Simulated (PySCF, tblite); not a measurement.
# C5H10F2SeSi: geometry, infrared bands and NMR shifts

Aim: predict the infrared bands and NMR shifts of C5H10F2SeSi (`C[C@@H]1C[C@@H](F)[C@H](F)[Se][SiH2]1`).

Computed with tblite 0.8.0 and PySCF 2.14.0, with density-fitted response routines of our own, on a single molecule in the gas phase. Atoms count from 0, in the outputs and in this text.

## (1) The starting structure

19 atoms, charge 0, multiplicity 1; geometry from: force field or distance geometry start.

Bonds of the start (Å): C0–C1 1.54, C1–C2 1.53, C2–C3 1.55, C3–F4 1.40, C3–C5 1.53, C5–F6 1.39, C5–Se7 1.97, Se7–Si8 2.27, Si8–C1 1.86, C0–H9 1.10, C0–H10 1.11, C0–H11 1.11, C1–H12 1.13, C2–H13 1.12, C2–H14 1.10, C3–H15 1.11, C5–H16 1.10, Si8–H17 1.47, Si8–H18 1.46.

## (2) Relaxing the molecule with GFN2-xTB

What the job is given:

```
{"job": {"kind": "relax", "xc": "GFN2-xTB", "basis": "xTB"}, "charge": 0, "multiplicity": 1}
C      2.335100     0.008800     0.396300
C      0.805500     0.127700     0.563300
C      0.101200    -1.050200    -0.122900
C     -1.433300    -1.081200     0.107100
F     -1.711900    -1.040800     1.479200
C     -2.225400     0.004000    -0.631800
F     -1.857500     0.055100    -1.968300
Se    -2.032100     1.784000     0.180600
Si     0.220100     1.763700    -0.100800
H      2.597700     0.039000    -0.675000
H      2.834400     0.845000     0.921200
H      2.688200    -0.945200     0.835600
H      0.579600     0.099300     1.671000
H      0.307500    -1.030200    -1.220800
H      0.512100    -1.989300     0.266700
H     -1.799600    -2.068200    -0.248800
H     -3.298200    -0.251000    -0.578400
H      0.825800     2.870300     0.644600
H      0.540900     1.868600    -1.526200
```

Started as:

```sh
$ OMP_NUM_THREADS=1 python probes_run.py task.json out
```

One launch serves the whole session: the jobs run in the order shown.

Output:

```text
step      E/eV     max force
  0    -821.79265    1.325
  1    -821.87649    0.678
  2    -821.91410    0.435
  3    -821.92443    0.312
  4    -821.92935    0.145
  5    -821.93147    0.122
  6    -821.93358    0.138
  7    -821.93517    0.126
  8    -821.93644    0.092
  9    -821.93753    0.087
 10    -821.93873    0.105
 11    -821.93992    0.116
 12    -821.94083    0.069
 13    -821.94142    0.070
 14    -821.94193    0.071
 15    -821.94250    0.069
 16    -821.94310    0.066
 17    -821.94361    0.057
 18    -821.94396    0.039
 19    -821.94419    0.041
 20    -821.94437    0.039
 21    -821.94456    0.039
 22    -821.94474    0.046
 23    -821.94491    0.032
 24    -821.94505    0.031
 25    -821.94516    0.028
 26    -821.94527    0.039
 27    -821.94536    0.034
 28    -821.94543    0.022
 29    -821.94549    0.024
 30    -821.94554    0.026
 31    -821.94562    0.036
 32    -821.94571    0.031
 33    -821.94577    0.024
 34    -821.94582    0.019
 35    -821.94586    0.021
 36    -821.94591    0.028
 37    -821.94598    0.026
 38    -821.94604    0.025
 39    -821.94611    0.016
 40    -821.94616    0.017
 41    -821.94621    0.018
 42    -821.94625    0.020
 43    -821.94631    0.019
 44    -821.94636    0.018
 45    -821.94641    0.015
 46    -821.94644    0.013
 47    -821.94647    0.012
 48    -821.94650    0.019
 49    -821.94654    0.019
 50    -821.94658    0.013
 51    -821.94660    0.011
 52    -821.94662    0.010
 53    -821.94664    0.012
 54    -821.94665    0.007
```

Relaxation path: (not every step is listed)

```csv
step,energy from step 0 (eV),largest force (eV/Å)
0,0.0000,1.3250
1,-0.0838,0.6775
2,-0.1214,0.4345
3,-0.1318,0.3117
4,-0.1367,0.1448
5,-0.1388,0.1221
6,-0.1409,0.1378
7,-0.1425,0.1258
8,-0.1438,0.0920
12,-0.1482,0.0691
16,-0.1504,0.0659
20,-0.1517,0.0389
24,-0.1524,0.0311
28,-0.1528,0.0224
32,-0.1531,0.0306
36,-0.1533,0.0279
40,-0.1535,0.0171
44,-0.1537,0.0182
48,-0.1539,0.0193
49,-0.1539,0.0193
50,-0.1539,0.0128
51,-0.1540,0.0112
52,-0.1540,0.0100
53,-0.1540,0.0122
54,-0.1540,0.0073
```

Distances of close pairs at the start and the end, largest changes first:

```
  bond  before (Å)  after (Å)  change (Å)
C1–Si8       1.860      1.910      +0.050
C1–H12       1.131      1.096      -0.035
C2–H13       1.117      1.092      -0.025
 C3–F4       1.401      1.377      -0.024
 C2–C3       1.552      1.528      -0.023
 C5–F6       1.387      1.367      -0.020
C0–H10       1.106      1.087      -0.020
C0–H11       1.108      1.089      -0.019
```

The next job starts from the end point, and lists it.

## (3) Vibrational analysis with GFN2-xTB

What the job is given:

```
{"job": {"kind": "ir", "xc": "GFN2-xTB", "basis": "xTB"}, "charge": 0, "multiplicity": 1}
C      2.331607    -0.033673     0.408771
C      0.821905     0.130866     0.552586
C      0.107172    -1.036304    -0.137588
C     -1.401067    -1.089740     0.104362
F     -1.676161    -0.986330     1.449636
C     -2.229266    -0.021634    -0.612260
F     -1.896059    -0.021580    -1.938330
Se    -2.036559     1.803622     0.113774
Si     0.237138     1.821132    -0.116806
H      2.623027    -0.020718    -0.639010
H      2.852405     0.773647     0.916559
H      2.659150    -0.977772     0.841605
H      0.576231     0.079176     1.619569
H      0.269905    -1.003926    -1.217199
H      0.530644    -1.974241     0.234469
H     -1.779482    -2.074593    -0.209442
H     -3.297442    -0.260643    -0.543283
H      0.711783     2.934357     0.698299
H      0.585266     1.967608    -1.533174
```

Output:

```text
mode    cm-1     km/mol
  1      61.4      2.21
  2      64.1      1.81
  3     126.9      2.24
  4     156.1      2.35
  5     197.2      4.40
  6     223.0      0.53
  7     254.6      1.99
  8     271.5      8.55
  9     301.2      0.87
 10     336.3      4.47
 11     393.8     24.37
 12     426.9      6.05
 13     474.1     33.91
 14     481.4     17.63
 15     527.9      4.88
 16     554.3      4.11
 17     647.3     69.18
 18     672.6    397.09
 19     722.4     11.63
 20     741.3    239.91
 21     862.0      0.53
 22     913.2     12.83
 23     968.1      5.55
 24    1007.5     85.22
 25    1025.2     58.66
 26    1047.7      6.47
 27    1094.5     20.74
 28    1115.8     29.68
 29    1145.8      5.77
 30    1174.4      1.62
 31    1200.9     34.02
 32    1242.2      6.53
 33    1269.7     10.33
 34    1279.4     25.05
 35    1300.5      5.56
 36    1306.6      3.35
 37    1348.1      0.32
 38    1421.4      1.75
 39    1478.7      4.24
 40    1503.9      1.97
 41    1506.6      6.10
 42    2236.9    223.31
 43    2294.5    240.98
 44    2882.6     34.62
 45    2914.7     15.44
 46    2925.2     22.55
 47    2953.3     33.97
 48    2983.8     14.57
 49    3014.7     38.52
 50    3033.1     31.74
 51    3046.2     21.69
```

The strongest bands and the atoms that carry them (share of the mass-weighted mode):

```csv
cm⁻¹,km/mol,atoms
647,69.2,"H18 30 %, C1 26 %"
673,397.1,"H17 31 %, H18 27 %, Si8 23 %"
741,239.9,"H18 49 %, H17 45 %"
1008,85.2,"C5 18 %, H11 15 %, C3 12 %"
1025,58.7,"C5 35 %, F6 21 %, H11 11 %"
2237,223.3,H18 97 %
2294,241.0,H17 97 %
3015,38.5,H11 88 %
```

## (4) Nuclear shieldings: PBE0/pcSseg-1

Same as in step 3 but for these lines:

```diff
@@ -1,2 +1,2 @@
-{"job": {"kind": "ir", "xc": "GFN2-xTB", "basis": "xTB"}, "charge": 0, "multiplicity": 1}
+{"job": {"kind": "nmr", "xc": "PBE0", "basis": "pcSseg-1"}, "charge": 0, "multiplicity": 1}
 C      2.331607    -0.033673     0.408771
```

With the program's defaults for keys left out, this is: GIAO PBE0/pcSseg-1 NMR shielding, non-relativistic, gas phase.

Output:

```text
coarse grid: 74968 points
cycle   1  E = -3086.0725586689  dE =  1.808e-02  |g| = 9.377e-01  |ddm| = 4.047e+00
cycle   2  E = -3085.9922005246  dE =  8.036e-02  |g| = 1.057e+00  |ddm| = 1.204e+00
cycle   3  E = -3086.1630959422  dE = -1.709e-01  |g| = 2.165e-01  |ddm| = 8.474e-01
cycle   4  E = -3086.1703650794  dE = -7.269e-03  |g| = 4.821e-02  |ddm| = 1.657e-01
cycle   5  E = -3086.1707321096  dE = -3.670e-04  |g| = 1.395e-02  |ddm| = 5.096e-02
cycle   6  E = -3086.1707845653  dE = -5.246e-05  |g| = 2.795e-03  |ddm| = 1.759e-02
cycle   7  E = -3086.1707864158  dE = -1.851e-06  |g| = 1.066e-03  |ddm| = 3.733e-03
final grid: 157968 points
cycle   8  E = -3086.1708458419  dE =  4.763e-08  |g| = 1.368e-03  |ddm| = 3.446e-03
cycle   9  E = -3086.1708455722  dE =  2.697e-07  |g| = 1.788e-03  |ddm| = 2.923e-03
cycle  10  E = -3086.1708462446  dE = -6.724e-07  |g| = 1.450e-04  |ddm| = 1.709e-03
cycle  11  E = -3086.1708462493  dE = -4.722e-09  |g| = 1.121e-05  |ddm| = 1.442e-04
cycle  12  E = -3086.1708462493  dE = -2.274e-11  |g| = 6.141e-06  |ddm| = 1.785e-05
converged SCF energy = -3086.1708462493

GIAO shielding tensors (ppm)
atom      isotropic    diamagn.    paramagn.     s11        s22        s33       span
  0 C      166.728     245.015     -78.287    149.452    160.986    189.745     40.293
  1 C      171.103     250.461     -79.358    160.150    169.151    184.009     23.859
  2 C      149.743     249.761    -100.017    132.518    146.650    170.063     37.545
  3 C       97.301     242.188    -144.887     64.102     83.602    144.199     80.096
  4 F      383.111     475.451     -92.340    339.824    373.090    436.420     96.596
  5 C       85.356     243.885    -158.530     29.055     83.979    143.032    113.977
  6 F      360.633     477.184    -116.551    294.981    371.606    415.313    120.332
  7 Se    1846.004    3000.465   -1154.460   1282.342   1774.703   2480.969   1198.627
  8 Si     379.907     878.525    -498.618    344.570    370.240    424.911     80.341
  9 H       30.807      29.277       1.530     26.502     28.945     36.974     10.471
 10 H       30.423      28.296       2.127     25.228     28.092     37.950     12.722
 11 H       30.557      28.809       1.747     25.741     27.907     38.022     12.281
 12 H       29.967      31.846      -1.880     25.084     30.651     34.165      9.081
 13 H       29.723      31.943      -2.220     26.231     29.481     33.457      7.226
 14 H       29.602      31.718      -2.116     23.953     28.719     36.135     12.181
 15 H       26.511      28.926      -2.415     23.660     24.388     31.485      7.825
 16 H       25.482      28.701      -3.219     21.653     23.634     31.160      9.507
 17 H       27.059      28.280      -1.221     23.008     24.865     33.302     10.293
 18 H       26.781      28.332      -1.550     22.660     25.359     32.324      9.665
```

Run time: 2.1 min. Hardware: 1 thread of Arm Neoverse N1, shared host; peak memory 1 GiB.

Shifts follow as δ = σ(reference) − σ, with reference shieldings (ppm) from runs at the same level and on the same kind of geometry: ¹H TMS 31.72, ¹³C TMS 186.9, ²⁹Si TMS 349.2, ¹⁹F CFCl3 170.9, ⁷⁷Se Me2Se 1758. The references are single molecules in the gas phase, so shifts against H2O, NH3, PH3, H3PO4 or CFCl3 are not on the usual liquid scales and can be off by tens of ppm. Atoms listed in one row are averaged.

```
       atoms                                                  environment  σ (ppm)  δ (ppm)
          C5                                    sp3 CH bonded to F and Se     85.4    101.6
          C3                                           sp3 CH bonded to F     97.3     89.6
          C2                                            sp3 CH2 in a ring    149.7     37.2
          C0                                                methyl carbon    166.7     20.2
          C1                                          sp3 CH bonded to Si    171.1     15.8
         H16                     hydrogen on an sp3 CH bonded to F and Se    25.48     6.23
         H15                            hydrogen on an sp3 CH bonded to F    26.51     5.21
         H18  hydrogen on a silicon bonded to C, Se, in a 6-membered ring    26.78     4.94
         H17  hydrogen on a silicon bonded to C, Se, in a 6-membered ring    27.06     4.66
         H14                             hydrogen on an sp3 CH2 in a ring    29.60     2.11
         H13                             hydrogen on an sp3 CH2 in a ring    29.72     1.99
         H12                           hydrogen on an sp3 CH bonded to Si    29.97     1.75
H9, H10, H11                                  hydrogen on a methyl carbon    30.60     1.12
          F6                                    fluorine on an sp3 carbon    360.6   -189.7
          F4                                    fluorine on an sp3 carbon    383.1   -212.2
         Se7               selenium bonded to C, Si, in a 6-membered ring     1846      -88
         Si8           silicon bonded to C, Se, 2 H, in a 6-membered ring    379.9    -30.7
```

The run also stored atomic charges by several schemes (e):

```csv
atoms,Mulliken,IAO,Hirshfeld,ESP fit
C0,-0.21,-0.41,-0.12,-0.49
C1,-0.60,-0.37,-0.11,0.15
C2,-0.19,-0.27,-0.08,-0.27
C3,0.20,0.17,0.05,0.29
F4,-0.32,-0.32,-0.10,-0.26
C5,0.08,0.05,0.04,-0.27
F6,-0.30,-0.31,-0.09,-0.14
Se7,-0.31,-0.11,-0.07,-0.15
Si8,0.68,0.62,0.29,0.18
```

Mayer bond orders: C0–C1 1.05, C1–C2 0.99, C2–C3 1.02, C3–F4 0.89, C3–C5 0.95, C5–F6 0.87, C5–Se7 1.03, Se7–Si8 0.90, Si8–C1 0.88.

Ring of atoms C1, C2, C3, C5, Se7, Si8: NICS(0) -2.1, NICS(1) -2.0, NICS(1)zz 5.3 ppm (means of both faces).

Orbitals, density, ELF and potential are computed afterwards from the orbital file.

Frontier orbitals at PBE0/pcSseg-1, with the share of their density that lies nearest to each atom:

| orbital | energy (eV) | lies on |
| --- | --- | --- |
| HOMO | -6.71 | Se7 78 % |
| LUMO | 0.06 | Se7 38 %; C5 21 %; Si8 9 % |

ELF in a plane through or near 10 of the atoms.

Values, 10 rows by 14 columns:
```
0.00 0.00 0.00 0.00 0.00 0.00 0.00 0.00 0.00 0.00 0.00 0.00 0.00 0.00
0.00 0.00 0.00 0.00 0.00 0.00 0.00 0.00 0.00 0.00 0.00 0.00 0.00 0.00
0.00 0.00 0.00 0.01 0.03 0.00 0.65 0.60 0.00 0.22 0.04 0.00 0.00 0.00
0.00 0.00 0.02 0.96 1.00 0.14 0.91 0.90 0.27 1.00 0.97 0.01 0.00 0.00
0.00 0.00 0.03 0.41 0.65 0.61 0.74 0.40 0.46 0.58 0.08 0.07 0.00 0.00
0.00 0.00 0.67 0.99 0.81 0.70 0.60 0.14 0.29 0.27 0.97 1.00 0.39 0.00
0.00 0.00 0.03 0.34 0.02 0.36 0.34 0.46 0.50 0.81 0.32 0.29 0.01 0.00
0.00 0.00 0.00 0.00 0.42 0.95 0.22 0.72 0.58 0.61 0.73 0.08 0.00 0.00
0.00 0.00 0.00 0.00 0.14 0.66 0.25 0.05 0.53 0.76 0.52 0.01 0.00 0.00
0.00 0.00 0.00 0.00 0.00 0.00 0.00 0.00 0.01 0.01 0.00 0.00 0.00 0.00
```
The map spans 11.9 Å across and 10.5 Å up, centred on the molecule. Atoms in the plane (x, y in Å): C0 (-2.3, 0.5), C1 (-0.9, 0.1), C3 (1.5, 0.9), C5 (2.3, -0.4), Si8 (-0.5, -1.8), H10 (-3.1, -0.2), H11 (-2.5, 1.5), H14 (-0.2, 2.0), H15 (2.1, 1.7), H16 (3.3, -0.3).

log10 of the density (e/Å³) in the same plane.

Ten even steps from '0' (-4.0) to '9' (1.5):
```
0000000000000000000000000000
0000000000000000000000000000
0000000000000000000000000000
0000000000112221111100000000
0000011222234443333321000000
0000123444345654455543100000
0001235665556766667653210000
0001345777656777777654210000
0002346777667777797654321000
0012456787777766777766542100
0012456776777655677877643100
0002345555667655667776543100
0001234444568766667665432100
0000112345679966777654321000
0000012345666666777654320000
0000001234555555666544210000
0000001223444434444433200000
0000000122333223333332100000
0000000001111111222110000000
0000000000000000000000000000
```
The map spans 11.9 Å across and 10.5 Å up, centred on the molecule. Atoms in the plane (x, y in Å): C0 (-2.3, 0.5), C1 (-0.9, 0.1), C3 (1.5, 0.9), C5 (2.3, -0.4), Si8 (-0.5, -1.8), H10 (-3.1, -0.2), H11 (-2.5, 1.5), H14 (-0.2, 2.0), H15 (2.1, 1.7), H16 (3.3, -0.3).

On the surface of density 0.002 e/bohr³ the electrostatic potential runs from -1.08 V near F4 to 1.12 V near H16.

## (5) Summary of results

| quantity | value |
| --- | --- |
| strongest single infrared mode (GFN2-xTB) | 673 cm⁻¹, 397 km/mol |
| zero-point energy (GFN2-xTB) | 87.4 kcal/mol |
| ¹³C shifts against TMS (PBE0/pcSseg-1) | 101.6, 89.6, 37.2, 20.2, 15.8 ppm |
| ¹H shifts against TMS (PBE0/pcSseg-1, means over atoms taken as alike) | 6.23, 5.21, 4.94, 4.66, 2.11, 1.99, 1.75, 1.12 ppm |
| ¹⁹F shifts against CFCl3 (PBE0/pcSseg-1) | -189.7, -212.2 ppm |
| ⁷⁷Se shifts against Me2Se (PBE0/pcSseg-1) | -88 ppm |
| ²⁹Si shifts against TMS (PBE0/pcSseg-1) | -30.7 ppm |
| surface potential, least and greatest | -1.08 V and 1.12 V |

In words: Over 54 steps the energy fell by 0.154 eV; of the close pairs, C1–Si8 changed most, 1.860 to 1.910 Å. All 51 modes are real, so the xTB geometry is a minimum. The strongest single mode, at 673 cm⁻¹, is spread over several atoms, H17, H18, Si8 among them. GFN2-xTB is a fitted tight-binding method: band positions and strengths are rough. Its intensities can rank the bands wrongly. The most deshielded carbon is C5 (sp3 CH bonded to F and Se), at 101.6 ppm: pulled downfield by the heteroatom. H16 (hydrogen on an sp3 CH bonded to F and Se) lies farthest downfield among hydrogen, at 6.23 ppm; its carbon carries F, an electronegative neighbour. At PBE0/pcSseg-1: The widest tensor belongs to Se7: span 1199 ppm, with a paramagnetic part of -1154 ppm. Spin-orbit coupling is left out, which matters for shieldings and couplings at and beside the heavy atoms.
